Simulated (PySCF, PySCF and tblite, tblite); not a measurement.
# C₁₁H₁₄: conformers and averaged spectra

Aim: find the conformers of C₁₁H₁₄ (`c1ccc(C2CCCC2)cc1`), weigh them, and average their properties.

Computed with tblite 0.8.0 (tight binding) and PySCF 2.14.0 (DFT, with response routines of our own); each step states its level. Atoms count from 0 throughout.

### 1 The starting structure

25 atoms, charge 0, multiplicity 1; geometry from: MMFF94s geometry.

Bonds of the start (Å): C0–C1 1.40, C0–C10 1.40, C0–H11 1.08, C10–H24 1.08, C1–C2 1.38, C1–H12 1.08, C2–C3 1.40, C2–H13 1.09, C3–C4 1.51, C3–C9 1.42, C4–C5 1.53, C4–C8 1.54, C4–H14 1.11, C5–C6 1.52, C5–H15 1.10, C5–H16 1.10, C6–C7 1.51, C6–H17 1.10, C6–H18 1.09, C7–C8 1.52, C7–H19 1.09, C7–H20 1.09, C8–H21 1.10, C8–H22 1.08 and more.

### 2 GFN2-xTB relaxation, conformer 1

Job settings and geometry (Å):

```
{"job": {"xc": "GFN2-xTB", "basis": "xTB", "kind": "relax"}, "charge": 0, "multiplicity": 1}
C      3.418000    -1.042000     0.224200
C      3.297800     0.237800    -0.340500
C      2.053700     0.792500    -0.552100
C      0.874600     0.099600    -0.239000
C     -0.477500     0.725200    -0.467400
C     -1.202900     1.097900     0.830300
C     -2.670000     0.852400     0.542200
C     -2.637700    -0.391500    -0.318000
C     -1.461200    -0.161400    -1.259200
C      0.995800    -1.187900     0.338400
C      2.255400    -1.750600     0.556700
H      4.384800    -1.479700     0.401800
H      4.194300     0.791500    -0.579300
H      1.988800     1.791700    -0.990500
H     -0.335000     1.653500    -1.059300
H     -1.012100     2.139800     1.131800
H     -0.877000     0.471600     1.675000
H     -3.255300     0.702600     1.460200
H     -3.098700     1.695800    -0.003200
H     -3.576600    -0.544700    -0.858700
H     -2.464300    -1.277200     0.299100
H     -1.818300     0.397900    -2.139500
H     -1.036000    -1.091100    -1.613000
H      0.108500    -1.763600     0.606700
H      2.340200    -2.736000     0.998600
```

Launch:

```console
$ OMP_NUM_THREADS=1 python ens_run.py task.json out
```

This one command runs the whole study; its stages follow in the order run.

Output:

```text
step      E/eV     max force
  0    -835.18227    1.067
  1    -835.23341    0.480
  2    -835.24597    0.298
  3    -835.25730    0.186
  4    -835.26120    0.138
  5    -835.26323    0.112
  6    -835.26532    0.117
  7    -835.26717    0.109
  8    -835.26845    0.072
  9    -835.26927    0.072
 10    -835.26998    0.073
 11    -835.27071    0.071
 12    -835.27145    0.073
 13    -835.27218    0.080
 14    -835.27289    0.061
 15    -835.27355    0.060
 16    -835.27409    0.063
 17    -835.27450    0.045
 18    -835.27482    0.038
 19    -835.27482    0.038
 20    -835.27496    0.031
 21    -835.27520    0.032
 22    -835.27530    0.032
 23    -835.27556    0.040
 24    -835.27572    0.037
 25    -835.27585    0.021
 26    -835.27592    0.020
 27    -835.27599    0.018
 28    -835.27607    0.025
 29    -835.27615    0.019
 30    -835.27621    0.018
 31    -835.27625    0.013
 32    -835.27629    0.017
 33    -835.27634    0.014
 34    -835.27638    0.016
 35    -835.27642    0.014
 36    -835.27645    0.016
 37    -835.27649    0.016
 38    -835.27651    0.011
 39    -835.27652    0.008
 40    -835.27653    0.008
 41    -835.27655    0.009
 42    -835.27655    0.008
 43    -835.27656    0.005
 44    -835.27657    0.005
 45    -835.27658    0.006
 46    -835.27658    0.006
 47    -835.27659    0.005
 48    -835.27659    0.005
 49    -835.27660    0.005
 50    -835.27660    0.005
 51    -835.27661    0.004
 52    -835.27661    0.005
 53    -835.27662    0.005
 54    -835.27662    0.007
 55    -835.27663    0.008
 56    -835.27665    0.009
 57    -835.27667    0.009
 58    -835.27670    0.012
 59    -835.27674    0.015
 60    -835.27679    0.014
 61    -835.27682    0.012
 62    -835.27685    0.010
 63    -835.27687    0.011
 64    -835.27689    0.011
 65    -835.27691    0.010
 66    -835.27692    0.005
 67    -835.27693    0.005
 68    -835.27693    0.006
 69    -835.27694    0.005
 70    -835.27694    0.004
```

The energy fell by 0.095 eV, and the atoms moved 0.05 Å (root mean square).

### 3 GFN2-xTB relaxation, conformer 2

Job settings and geometry (Å):

```
{"job": {"xc": "GFN2-xTB", "basis": "xTB", "kind": "relax"}, "charge": 0, "multiplicity": 1}
C     -3.630200    -0.146000     0.290000
C     -3.145000    -0.527900    -0.948200
C     -1.783300    -0.514500    -1.194100
C     -0.882400    -0.121500    -0.211900
C      0.591900    -0.113400    -0.497800
C      1.411500    -1.034800     0.417800
C      2.860800    -0.516100     0.319500
C      2.764300     0.887300    -0.332800
C      1.274700     1.241900    -0.283700
C     -1.383300     0.258600     1.028500
C     -2.743300     0.247500     1.277600
H     -4.692500    -0.154500     0.485200
H     -3.828500    -0.837400    -1.725700
H     -1.414000    -0.814200    -2.165300
H      0.753100    -0.418400    -1.538000
H      1.322500    -2.083300     0.122000
H      1.044100    -0.946000     1.445600
H      3.325400    -0.466000     1.321500
H      3.482100    -1.190800    -0.298800
H      3.098400     0.841400    -1.388000
H      3.388200     1.638400     0.185300
H      0.990200     1.977500    -1.040800
H      1.010000     1.641200     0.701400
H     -0.707100     0.568000     1.812400
H     -3.113600     0.547500     2.247500
```

Output:

```text
step      E/eV     max force
  0    -835.23043    0.522
  1    -835.24352    0.256
  2    -835.24956    0.183
  3    -835.25078    0.090
  4    -835.25134    0.048
  5    -835.25167    0.043
  6    -835.25194    0.035
  7    -835.25209    0.023
  8    -835.25218    0.020
  9    -835.25222    0.018
 10    -835.25225    0.018
 11    -835.25228    0.015
 12    -835.25232    0.015
 13    -835.25236    0.018
 14    -835.25242    0.018
 15    -835.25250    0.022
 16    -835.25258    0.021
 17    -835.25265    0.016
 18    -835.25269    0.013
 19    -835.25273    0.012
 20    -835.25276    0.011
 21    -835.25279    0.011
 22    -835.25282    0.011
 23    -835.25284    0.012
 24    -835.25286    0.009
 25    -835.25288    0.008
 26    -835.25289    0.009
 27    -835.25291    0.013
 28    -835.25295    0.016
 29    -835.25299    0.015
 30    -835.25303    0.013
 31    -835.25306    0.013
 32    -835.25309    0.012
 33    -835.25314    0.015
 34    -835.25319    0.016
 35    -835.25325    0.014
 36    -835.25328    0.013
 37    -835.25331    0.012
 38    -835.25333    0.011
 39    -835.25336    0.010
 40    -835.25337    0.008
 41    -835.25338    0.006
 42    -835.25339    0.007
 43    -835.25340    0.006
 44    -835.25341    0.005
 45    -835.25341    0.005
 46    -835.25341    0.004
 47    -835.25342    0.004
```

Relaxing gained 0.023 eV and moved the atoms by 0.03 Å on average (rms).

### 4 GFN2-xTB relaxation, conformer 3

Job settings and geometry (Å):

```
{"job": {"xc": "GFN2-xTB", "basis": "xTB", "kind": "relax"}, "charge": 0, "multiplicity": 1}
C      3.660400     0.442100     0.011900
C      3.059300    -0.766100     0.340900
C      1.700300    -0.966400     0.174100
C      0.878900     0.069100    -0.347400
C     -0.607100    -0.118400    -0.565000
C     -1.473700     1.021100    -0.005600
C     -2.872100     0.444700     0.171000
C     -2.746200    -1.050900    -0.078400
C     -1.262100    -1.356800     0.047700
C      1.491600     1.273900    -0.686500
C      2.864700     1.465800    -0.513200
H      4.715400     0.589100     0.153700
H      3.669600    -1.573800     0.762300
H      1.277200    -1.931200     0.432900
H     -0.760300    -0.153600    -1.658800
H     -1.484900     1.896800    -0.651000
H     -1.087000     1.359400     0.973900
H     -3.235000     0.629900     1.191000
H     -3.587300     0.901800    -0.512500
H     -3.087500    -1.283600    -1.093300
H     -3.360000    -1.639500     0.616900
H     -0.994700    -2.276800    -0.468100
H     -0.996400    -1.452500     1.118900
H      0.902400     2.079600    -1.116300
H      3.323800     2.420300    -0.782500
```

Output:

```text
step      E/eV     max force
  0    -835.13799    1.044
  1    -835.18121    0.367
  2    -835.19147    0.229
  3    -835.19967    0.195
  4    -835.20264    0.103
  5    -835.20404    0.085
  6    -835.20581    0.108
  7    -835.20737    0.117
  8    -835.20869    0.083
  9    -835.20968    0.085
 10    -835.21052    0.089
 11    -835.21117    0.070
 12    -835.21164    0.049
 13    -835.21199    0.046
 14    -835.21226    0.031
 15    -835.21226    0.031
 16    -835.21237    0.023
 17    -835.21251    0.021
 18    -835.21257    0.020
 19    -835.21265    0.018
 20    -835.21271    0.021
 21    -835.21278    0.018
 22    -835.21284    0.016
 23    -835.21290    0.016
 24    -835.21295    0.018
 25    -835.21300    0.017
 26    -835.21304    0.014
 27    -835.21308    0.016
 28    -835.21312    0.019
 29    -835.21316    0.015
 30    -835.21319    0.012
 31    -835.21322    0.012
 32    -835.21324    0.012
 33    -835.21326    0.014
 34    -835.21330    0.013
 35    -835.21334    0.014
 36    -835.21339    0.013
 37    -835.21343    0.016
 38    -835.21348    0.015
 39    -835.21351    0.012
 40    -835.21355    0.013
 41    -835.21359    0.020
 42    -835.21366    0.027
 43    -835.21374    0.024
 44    -835.21380    0.014
 45    -835.21384    0.014
 46    -835.21388    0.014
 47    -835.21391    0.015
 48    -835.21394    0.012
 49    -835.21396    0.012
 50    -835.21399    0.011
 51    -835.21402    0.013
 52    -835.21405    0.011
 53    -835.21408    0.012
 54    -835.21410    0.015
 55    -835.21413    0.017
 56    -835.21417    0.016
 57    -835.21421    0.016
 58    -835.21425    0.016
 59    -835.21430    0.015
 60    -835.21435    0.018
 61    -835.21441    0.019
 62    -835.21447    0.015
 63    -835.21453    0.013
 64    -835.21457    0.014
 65    -835.21462    0.013
 66    -835.21465    0.011
 67    -835.21468    0.010
 68    -835.21470    0.009
 69    -835.21472    0.010
 70    -835.21474    0.010
 71    -835.21476    0.009
 72    -835.21478    0.009
 73    -835.21480    0.012
 74    -835.21484    0.019
 75    -835.21490    0.021
 76    -835.21497    0.020
 77    -835.21506    0.021
 78    -835.21516    0.024
 79    -835.21530    0.031
 80    -835.21550    0.036
 81    -835.21576    0.043
 82    -835.21603    0.039
 83    -835.21625    0.028
 84    -835.21632    0.058
 85    -835.21636    0.031
 86    -835.21651    0.017
 87    -835.21656    0.016
 88    -835.21663    0.016
 89    -835.21666    0.013
 90    -835.21670    0.012
 91    -835.21672    0.011
 92    -835.21674    0.008
 93    -835.21675    0.007
 94    -835.21676    0.007
 95    -835.21677    0.006
 96    -835.21677    0.004
 97    -835.21677    0.005
 98    -835.21678    0.004
```

The energy fell by 0.079 eV, and the atoms moved 0.15 Å (root mean square).

### 5 GFN2-xTB relaxation, conformer 4

Job settings and geometry (Å):

```
{"job": {"xc": "GFN2-xTB", "basis": "xTB", "kind": "relax"}, "charge": 0, "multiplicity": 1}
C     -3.376300    -0.133400    -0.523900
C     -2.417100     0.410800    -1.371800
C     -1.047100     0.196300    -1.088100
C     -0.652400    -0.542100     0.013200
C      0.801500    -0.806200     0.389300
C      1.302600     0.174900     1.443800
C      1.789300     1.383600     0.645800
C      2.350800     0.810500    -0.645500
C      1.842200    -0.639000    -0.738500
C     -1.653000    -1.080500     0.864500
C     -3.006100    -0.875100     0.588200
H     -4.441700     0.028600    -0.733600
H     -2.712500     0.991400    -2.220100
H     -0.324900     0.641200    -1.768800
H      0.863300    -1.826000     0.758400
H      2.156100    -0.266200     1.991200
H      0.556400     0.455500     2.195200
H      0.947500     2.045100     0.431800
H      2.537700     1.964100     1.201900
H      3.445400     0.822300    -0.640600
H      2.012800     1.408100    -1.503400
H      2.682400    -1.305800    -0.545600
H      1.467200    -0.878400    -1.723800
H     -1.378100    -1.667600     1.736600
H     -3.756700    -1.288000     1.252900
```

Output:

```text
step      E/eV     max force
  0    -835.12697    1.504
  1    -835.17593    0.566
  2    -835.18962    0.271
  3    -835.19916    0.198
  4    -835.20506    0.151
  5    -835.20748    0.121
  6    -835.20980    0.127
  7    -835.21202    0.120
  8    -835.21406    0.114
  9    -835.21555    0.111
 10    -835.21668    0.113
 11    -835.21769    0.072
 12    -835.21874    0.095
 13    -835.21974    0.094
 14    -835.22061    0.079
 15    -835.22136    0.074
 16    -835.22210    0.059
 17    -835.22281    0.055
 18    -835.22338    0.043
 19    -835.22381    0.039
 20    -835.22381    0.039
 21    -835.22402    0.035
 22    -835.22460    0.048
 23    -835.22481    0.043
 24    -835.22523    0.036
 25    -835.22549    0.035
 26    -835.22581    0.041
 27    -835.22611    0.042
 28    -835.22647    0.046
 29    -835.22684    0.057
 30    -835.22722    0.056
 31    -835.22764    0.051
 32    -835.22811    0.053
 33    -835.22862    0.051
 34    -835.22910    0.057
 35    -835.22953    0.050
 36    -835.22997    0.047
 37    -835.23051    0.074
 38    -835.23121    0.081
 39    -835.23201    0.073
 40    -835.23275    0.061
 41    -835.23332    0.052
 42    -835.23372    0.043
 43    -835.23399    0.038
 44    -835.23418    0.039
 45    -835.23437    0.036
 46    -835.23460    0.038
 47    -835.23482    0.035
 48    -835.23498    0.025
 49    -835.23506    0.016
 50    -835.23512    0.019
 51    -835.23520    0.021
 52    -835.23529    0.025
 53    -835.23536    0.022
 54    -835.23541    0.014
 55    -835.23545    0.019
 56    -835.23553    0.022
 57    -835.23564    0.022
 58    -835.23577    0.026
 59    -835.23589    0.023
 60    -835.23599    0.022
 61    -835.23609    0.022
 62    -835.23619    0.023
 63    -835.23628    0.019
 64    -835.23635    0.020
 65    -835.23642    0.022
 66    -835.23648    0.019
 67    -835.23654    0.017
 68    -835.23659    0.017
 69    -835.23663    0.017
 70    -835.23667    0.015
 71    -835.23672    0.013
 72    -835.23675    0.014
 73    -835.23679    0.017
 74    -835.23683    0.019
 75    -835.23689    0.016
 76    -835.23695    0.015
 77    -835.23701    0.017
 78    -835.23707    0.022
 79    -835.23714    0.025
 80    -835.23722    0.019
 81    -835.23728    0.013
 82    -835.23731    0.011
 83    -835.23734    0.010
 84    -835.23736    0.011
 85    -835.23739    0.009
 86    -835.23741    0.009
 87    -835.23743    0.009
 88    -835.23745    0.011
 89    -835.23747    0.010
 90    -835.23750    0.016
 91    -835.23754    0.019
 92    -835.23760    0.021
 93    -835.23769    0.025
 94    -835.23782    0.026
 95    -835.23794    0.025
 96    -835.23803    0.027
 97    -835.23813    0.025
 98    -835.23825    0.025
 99    -835.23838    0.022
100    -835.23849    0.019
101    -835.23857    0.018
102    -835.23864    0.017
103    -835.23870    0.015
104    -835.23875    0.011
105    -835.23878    0.010
106    -835.23880    0.009
107    -835.23882    0.008
108    -835.23883    0.006
109    -835.23884    0.006
110    -835.23884    0.005
111    -835.23885    0.004
112    -835.23885    0.005
113    -835.23886    0.004
```

Gain 0.112 eV; displacement 0.16 Å root mean square.

### 6 Shieldings, conformer 1: WP04/6-31G*

Job settings and geometry (Å):

```
{"job": {"xc": "WP04", "basis": "6-31G*", "kind": "nmr", "pop": true}, "charge": 0, "multiplicity": 1}
C      3.372366    -1.034735     0.226815
C      3.284284     0.218061    -0.353326
C      2.045502     0.790768    -0.584213
C      0.876983     0.124942    -0.239111
C     -0.466805     0.758388    -0.472643
C     -1.189526     1.076494     0.853479
C     -2.666438     0.830550     0.561189
C     -2.631828    -0.406035    -0.330614
C     -1.443573    -0.148305    -1.260925
C      0.978802    -1.133818     0.343432
C      2.214116    -1.709661     0.574035
H      4.337895    -1.483732     0.407803
H      4.182693     0.752105    -0.627620
H      1.986266     1.769926    -1.038906
H     -0.315512     1.688623    -1.027296
H     -0.989652     2.093438     1.188526
H     -0.849271     0.392307     1.632441
H     -3.251814     0.681906     1.467858
H     -3.086772     1.674640     0.011651
H     -3.560373    -0.556171    -0.880169
H     -2.451087    -1.292066     0.280443
H     -1.780890     0.370123    -2.159110
H     -0.963636    -1.074647    -1.574843
H      0.082398    -1.670097     0.619169
H      2.274938    -2.688859     1.027191
```

Output:

```text
coarse grid: 20632 points
cycle   1  E = -438.4557461884  dE =  1.442e+00  |g| = 7.723e-01  |ddm| = 4.890e+00
cycle   2  E = -438.3960868695  dE =  5.966e-02  |g| = 9.215e-01  |ddm| = 1.957e+00
cycle   3  E = -438.6282442509  dE = -2.322e-01  |g| = 8.822e-02  |ddm| = 1.171e+00
cycle   4  E = -438.6295460069  dE = -1.302e-03  |g| = 5.101e-02  |ddm| = 1.618e-01
cycle   5  E = -438.6301865361  dE = -6.405e-04  |g| = 1.863e-02  |ddm| = 7.077e-02
cycle   6  E = -438.6302740291  dE = -8.749e-05  |g| = 6.817e-03  |ddm| = 2.618e-02
cycle   7  E = -438.6302867342  dE = -1.271e-05  |g| = 8.153e-04  |ddm| = 8.101e-03
cycle   8  E = -438.6302868830  dE = -1.488e-07  |g| = 3.175e-04  |ddm| = 1.064e-03
final grid: 198496 points
cycle   9  E = -438.5086851760  dE = -9.136e-05  |g| = 1.132e-02  |ddm| = 5.741e-02
cycle  10  E = -438.5086731247  dE =  1.205e-05  |g| = 1.338e-02  |ddm| = 2.819e-02
cycle  11  E = -438.5087214277  dE = -4.830e-05  |g| = 1.294e-03  |ddm| = 1.537e-02
cycle  12  E = -438.5087217888  dE = -3.611e-07  |g| = 5.740e-04  |ddm| = 2.190e-03
cycle  13  E = -438.5087218771  dE = -8.829e-08  |g| = 1.578e-04  |ddm| = 7.275e-04
cycle  14  E = -438.5087218836  dE = -6.488e-09  |g| = 5.344e-05  |ddm| = 2.199e-04
cycle  15  E = -438.5087218843  dE = -7.631e-10  |g| = 1.079e-05  |ddm| = 6.675e-05
converged SCF energy = -438.5087218843

GIAO shielding tensors (ppm)
atom      isotropic    diamagn.    paramagn.     s11        s22        s33       span
  0 C       70.195     254.483    -184.288    -21.386     56.179    175.792    197.178
  1 C       67.968     255.568    -187.600    -24.401     54.889    173.415    197.816
  2 C       67.314     263.603    -196.290    -22.248     63.672    160.518    182.766
  3 C       45.117     251.814    -206.696    -29.460     -3.266    168.079    197.539
  4 C      138.778     249.183    -110.405    122.481    138.984    154.870     32.389
  5 C      143.877     250.559    -106.683    121.241    142.532    167.856     46.615
  6 C      154.436     247.670     -93.234    131.829    164.512    166.967     35.138
  7 C      154.323     248.082     -93.760    133.503    163.070    166.395     32.893
  8 C      147.690     249.405    -101.715    121.776    150.007    171.286     49.511
  9 C       69.330     267.258    -197.928    -20.906     55.644    173.251    194.157
 10 C       66.616     257.790    -191.174    -28.280     54.159    173.968    202.248
 11 H       25.803      25.255       0.548     22.323     26.598     28.488      6.165
 12 H       25.766      26.844      -1.077     22.167     26.342     28.790      6.623
 13 H       25.858      33.786      -7.927     22.004     24.688     30.883      8.879
 14 H       29.676      34.492      -4.817     25.655     28.222     35.150      9.495
 15 H       30.395      32.376      -1.982     26.191     29.642     35.351      9.160
 16 H       30.888      34.900      -4.012     26.465     31.858     34.340      7.875
 17 H       30.769      29.553       1.216     26.895     28.016     37.395     10.500
 18 H       30.998      30.380       0.617     26.902     28.783     37.309     10.407
 19 H       30.781      29.382       1.400     26.940     28.041     37.362     10.422
 20 H       30.723      32.698      -1.975     26.680     29.072     36.417      9.738
 21 H       30.489      31.908      -1.419     25.595     29.644     36.227     10.632
 22 H       30.722      33.305      -2.583     27.128     30.948     34.091      6.963
 23 H       25.641      37.855     -12.214     21.198     23.165     32.561     11.363
 24 H       25.608      29.682      -4.074     21.941     25.742     29.142      7.200
```

Wall time 25 s (1 thread of AMD EPYC 9R45, shared host); peak memory 0.93 GiB.

This run: HOMO -7.66 eV, LUMO -1.74 eV; dipole 0.46 D.

### 7 Single-point energy, conformer 1: PBE0/def2-SVP

The job, as its differences from that of step 6:

```diff
@@ -1,2 +1,2 @@
-{"job": {"xc": "WP04", "basis": "6-31G*", "kind": "nmr", "pop": true}, "charge": 0, "multiplicity": 1}
+{"job": {"xc": "PBE0", "basis": "def2-SVP", "kind": "sp"}, "charge": 0, "multiplicity": 1}
 C      3.372366    -1.034735     0.226815
```

Output:

```text
coarse grid: 20632 points
cycle   1  E = -426.6657824710  dE =  1.664e+00  |g| = 4.307e-01  |ddm| = 5.738e+00
cycle   2  E = -426.6652892314  dE =  4.932e-04  |g| = 4.581e-01  |ddm| = 1.252e+00
cycle   3  E = -426.7216501821  dE = -5.636e-02  |g| = 4.420e-02  |ddm| = 6.259e-01
cycle   4  E = -426.7219202018  dE = -2.700e-04  |g| = 2.781e-02  |ddm| = 9.950e-02
cycle   5  E = -426.7221045121  dE = -1.843e-04  |g| = 9.427e-03  |ddm| = 4.737e-02
cycle   6  E = -426.7221269210  dE = -2.241e-05  |g| = 3.026e-03  |ddm| = 1.395e-02
cycle   7  E = -426.7221294166  dE = -2.496e-06  |g| = 2.644e-04  |ddm| = 4.099e-03
final grid: 198496 points
cycle   8  E = -426.7888273310  dE = -6.643e-05  |g| = 9.305e-03  |ddm| = 6.987e-02
cycle   9  E = -426.7888225687  dE =  4.762e-06  |g| = 1.041e-02  |ddm| = 2.510e-02
cycle  10  E = -426.7888513487  dE = -2.878e-05  |g| = 1.031e-03  |ddm| = 1.373e-02
cycle  11  E = -426.7888515889  dE = -2.401e-07  |g| = 4.319e-04  |ddm| = 1.996e-03
cycle  12  E = -426.7888516372  dE = -4.836e-08  |g| = 1.172e-04  |ddm| = 6.096e-04
cycle  13  E = -426.7888516406  dE = -3.388e-09  |g| = 3.896e-05  |ddm| = 2.033e-04
cycle  14  E = -426.7888516410  dE = -3.997e-10  |g| = 4.929e-06  |ddm| = 5.562e-05
converged SCF energy = -426.7888516410
```

Wall time 15 s (1 thread of AMD EPYC 9R45, shared host); peak memory 0.86 GiB.

In short: HOMO -6.83 eV, LUMO -0.01 eV; dipole 0.50 D.

(Continued in part 2 of 3.)
